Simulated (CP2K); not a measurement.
**Two attempts at BGeH3F2 (SMILES F[B](F)[GeH3])**

Wanted: energy and forces of BGeH3F2, GFN1-xTB.

The calculation is run with CP2K 2026.2.

2 further runs of the same task are left out: 2 set aside as unsound or not needed.

### 1 The system as given

BGeH3F2: 7 atoms, total charge 0, spin state singlet. SMILES: `F[B](F)[GeH3]`. The shape comes from GFN2-xTB, which is rough for such elements, and wasn't checked as a minimum.

Bond lengths: F1–B2 1.314 Å, B2–F3 1.314 Å, B2–Ge4 2.017 Å, Ge4–H5 1.488 Å, Ge4–H6 1.490 Å, Ge4–H7 1.490 Å. Angles: F1–B2–F3 113.6°, F1–B2–Ge4 123.5°, F3–B2–Ge4 122.9°, B2–Ge4–H5 114.2°, B2–Ge4–H6 113.3°, B2–Ge4–H7 113.4°, H5–Ge4–H6 105.5°, H5–Ge4–H7 105.6°, H6–Ge4–H7 103.9°.

### 2 First attempt

The input, job.inp:

```
&GLOBAL
  PROJECT_NAME job
  RUN_TYPE ENERGY_FORCE
  PRINT_LEVEL MEDIUM
&END GLOBAL

&FORCE_EVAL
  METHOD QS
  &DFT
    ! Quickstep
    &QS
      METHOD XTB
      EPS_DEFAULT 1.0E-10
      &XTB
        GFN_TYPE 1
        CHECK_ATOMIC_CHARGES F
      &END XTB
    &END QS
    &POISSON
      PERIODIC NONE
      POISSON_SOLVER ANALYTIC
    &END POISSON
    &SCF
      SCF_GUESS ATOMIC
      EPS_SCF 1.0E-07
      MAX_SCF 25
      &OT
        MINIMIZER CG
        PRECONDITIONER FULL_ALL
      &END OT
      &OUTER_SCF
        EPS_SCF 1.0E-07
        MAX_SCF 2
      &END OUTER_SCF
    &END SCF
    &PRINT
      &MOMENTS
        PERIODIC F
        REFERENCE COM
        MAX_MOMENT 1
      &END MOMENTS
      &MO_CUBES
        NLUMO 3
        NHOMO -1
        WRITE_CUBE F
      &END MO_CUBES
      &HIRSHFELD OFF
      &END HIRSHFELD
    &END PRINT
  &END DFT
  &SUBSYS
    ! vacuum box
    &CELL
      ABC 12.9 13.3 12.3
      PERIODIC NONE
    &END CELL
    &COORD
      F     -0.652740     1.109820    -1.452230
      B     -0.200390    -1.110870     0.415680
      F     -1.379780    -1.505410     0.839050
      Ge     0.148100     0.748880    -0.284010
      H      1.550320     0.980920    -0.724220
      H     -0.139070     1.818010     0.712730
      H     -0.702740     1.109820    -1.452230
    &END COORD
    &TOPOLOGY
      &CENTER_COORDINATES
      &END CENTER_COORDINATES
    &END TOPOLOGY
  &END SUBSYS
  &PRINT
    &FORCES ON
    &END FORCES
  &END PRINT
&END FORCE_EVAL
```

The run is started by

```
$ OMP_NUM_THREADS=1 cp2k.psmp -i job.inp > job.out 2>&1
```

Output:

```text
CP2K| version string:                                       CP2K version 2026.2
[...]
 GLOBAL| Method name                                                        CP2K
[...]
 GLOBAL| Run type                                                   ENERGY_FORCE
[...]
                             - Atoms:                                          7
[...]
                             - Spherical basis functions:                     27
[...]
 *** WARNING in particle_methods.F:720 :: The distance between the atoms 1 ***
 *** and 7 is only 0.050 angstrom and thus smaller than the threshold of   ***
 *** 0.500 angstrom                                                        ***
[...]
 Number of electrons:                                                         24
[...]
     1 OT CG       0.15E+00    0.0     0.23862013        61.8991359284  6.19E+01
[...]
     5 OT CG       0.15E+00    0.0     0.00000004        61.6514608048 -3.14E-12
  *** SCF run converged in     5 steps ***
[...]
 TB_DIPOLE| Moment [Debye]          0.72267896       2.15352864      -2.48568842
 TB_DIPOLE| Derivative [a.u.]       0.00000000       0.00000000       0.00000000
[...]
 ENERGY| Total FORCE_EVAL ( QS ) energy [hartree]             61.651460804785565
 FORCES| Atomic forces [hartree/bohr]
 FORCES|   Atom     x               y               z               |f|
 FORCES|      1  8.92283944E+02  6.57401062E-02 -1.98734279E-01   8.92283968E+02
 FORCES|      2  6.86834574E-02 -3.53258318E-02 -2.33976090E-02   8.07017956E-02
 FORCES|      3 -5.59869500E-02 -7.48891004E-05  1.70290059E-02   5.85194943E-02
 FORCES|      4  1.56983516E-01 -7.41143160E-02  2.79411684E-01   3.28949305E-01
 FORCES|      5 -2.33707868E-03  2.19686886E-03 -3.22847426E-03   4.55095766E-03
 FORCES|      6  5.16664971E-03  2.43238895E-02 -7.72203041E-03   2.60379651E-02
 FORCES|      7 -8.92456453E+02  1.72541723E-02 -6.33582974E-02   8.92456456E+02
 FORCES| Sum     0.00000000E+00  3.46944695E-17 -6.93889390E-17
 FORCES| Total atomic force                                       7.75791923E-17
[...]
```

Run time: 0.48 s. Hardware: 1 thread of Arm Neoverse V2, shared host.

### 3 Reading the log

The program ended normally, but the settings are unsound, so its numbers aren't properties of the molecule.

What is wrong: two atoms lie on top of or far too near each other. As the program read them, the closest atoms are 0.05 Å apart, against 1.31 Å in the sound input.

### 4 Second attempt

The input, mol.inp:

```
&GLOBAL
    PROJECT_NAME mol
    RUN_TYPE ENERGY_FORCE
    PRINT_LEVEL MEDIUM
&END GLOBAL

&FORCE_EVAL
    METHOD Quickstep
    &DFT
        &QS
            METHOD XTB
            EPS_DEFAULT 1.0E-10
            &XTB
                GFN_TYPE 1
                CHECK_ATOMIC_CHARGES F
            &END XTB
        &END QS
        &POISSON
            PERIODIC NONE
            POISSON_SOLVER ANALYTIC
        &END POISSON
        &SCF
            SCF_GUESS ATOMIC
            EPS_SCF 1.0E-07
            MAX_SCF 40
            &OT
                MINIMIZER CG
                PRECONDITIONER FULL_ALL
            &END OT
            &OUTER_SCF
                EPS_SCF 1.0E-07
                MAX_SCF 8
            &END OUTER_SCF
        &END SCF
        &PRINT
            &MOMENTS
                PERIODIC F
                REFERENCE COM
                MAX_MOMENT 1
            &END MOMENTS
            &MO_CUBES
                NLUMO 3
                NHOMO -1
                WRITE_CUBE F
            &END MO_CUBES
            &HIRSHFELD OFF
            &END HIRSHFELD
        &END PRINT
    &END DFT
    &SUBSYS
        &CELL
            ABC 12.9 13.9 12.3
            PERIODIC NONE
        &END CELL
        &COORD
            F      0.723550    -2.041350     0.492990
            B     -0.200390    -1.110870     0.415680
            F     -1.379780    -1.505410     0.839050
            Ge     0.148100     0.748880    -0.284010
            H      1.550320     0.980920    -0.724220
            H     -0.139070     1.818010     0.712730
            H     -0.702740     1.109820    -1.452230
        &END COORD
        &TOPOLOGY
            &CENTER_COORDINATES
            &END CENTER_COORDINATES
        &END TOPOLOGY
    &END SUBSYS
    &PRINT
        &FORCES ON
        &END FORCES
    &END PRINT
&END FORCE_EVAL
```

The run is started by

```
$ OMP_NUM_THREADS=1 cp2k.psmp mol.inp > mol.out
```

Output:

```text
CP2K| version string:                                       CP2K version 2026.2
[...]
 GLOBAL| Method name                                                        CP2K
[...]
 GLOBAL| Run type                                                   ENERGY_FORCE
[...]
                             - Atoms:                                          7
[...]
                             - Spherical basis functions:                     27
[...]
 Number of electrons:                                                         24
[...]
     1 OT CG       0.15E+00    0.0     0.14926650       -14.8410550275 -1.48E+01
[...]
    21 OT CG       0.80E-01    0.0     0.00000005       -15.0521412301 -1.60E-13
  *** SCF run converged in    21 steps ***
[...]
 TB_DIPOLE| Moment [Debye]          0.19622167       0.91621932      -0.35174353
 TB_DIPOLE| Derivative [a.u.]       0.00000000       0.00000000       0.00000000
[...]
 ENERGY| Total FORCE_EVAL ( QS ) energy [hartree]            -15.052141230133124
 FORCES| Atomic forces [hartree/bohr]
 FORCES|   Atom     x               y               z               |f|
 FORCES|      1  1.10359400E-02 -9.16107424E-03  2.77692760E-04   1.43455347E-02
 FORCES|      2  1.71475961E-03  8.90205095E-03 -3.36948864E-03   9.67162682E-03
 FORCES|      3 -1.32546452E-02 -3.04939433E-03  4.29968173E-03   1.42643503E-02
 FORCES|      4  3.46020544E-04  4.92897682E-03 -1.69153809E-03   5.22262805E-03
 FORCES|      5  4.20714409E-03 -1.64007266E-03 -5.63571092E-04   4.55055075E-03
 FORCES|      6 -1.13544733E-03  1.13509421E-03  3.94868325E-03   4.26260236E-03
 FORCES|      7 -2.91377168E-03 -1.11558075E-03 -2.90145991E-03   4.26064026E-03
 FORCES| Sum    -1.68701858E-16 -1.62630326E-16 -5.24753851E-17
 FORCES| Total atomic force                                       2.40130393E-16
[...]
```

Wall time 0.42 s (1 thread of Arm Neoverse V2, shared host).

### 5 What came out

Level: GFN1-xTB.

| quantity | value |
| --- | --- |
| total energy | -15.05214 Eh |
| dipole moment (from atomic charges alone) | 1.00 D |
| HOMO energy | -12.87 eV |
| dispersion energy | -3.89 kJ/mol |
| largest force on an atom | 0.738 eV/Å |

The first attempt's energy was +2087.211 eV off this one. The dipole comes from point charges on the atoms alone, without atomic dipoles, so it is partial. The largest force is 0.74 eV/Å: the shape isn't a stationary point for this species at this level.
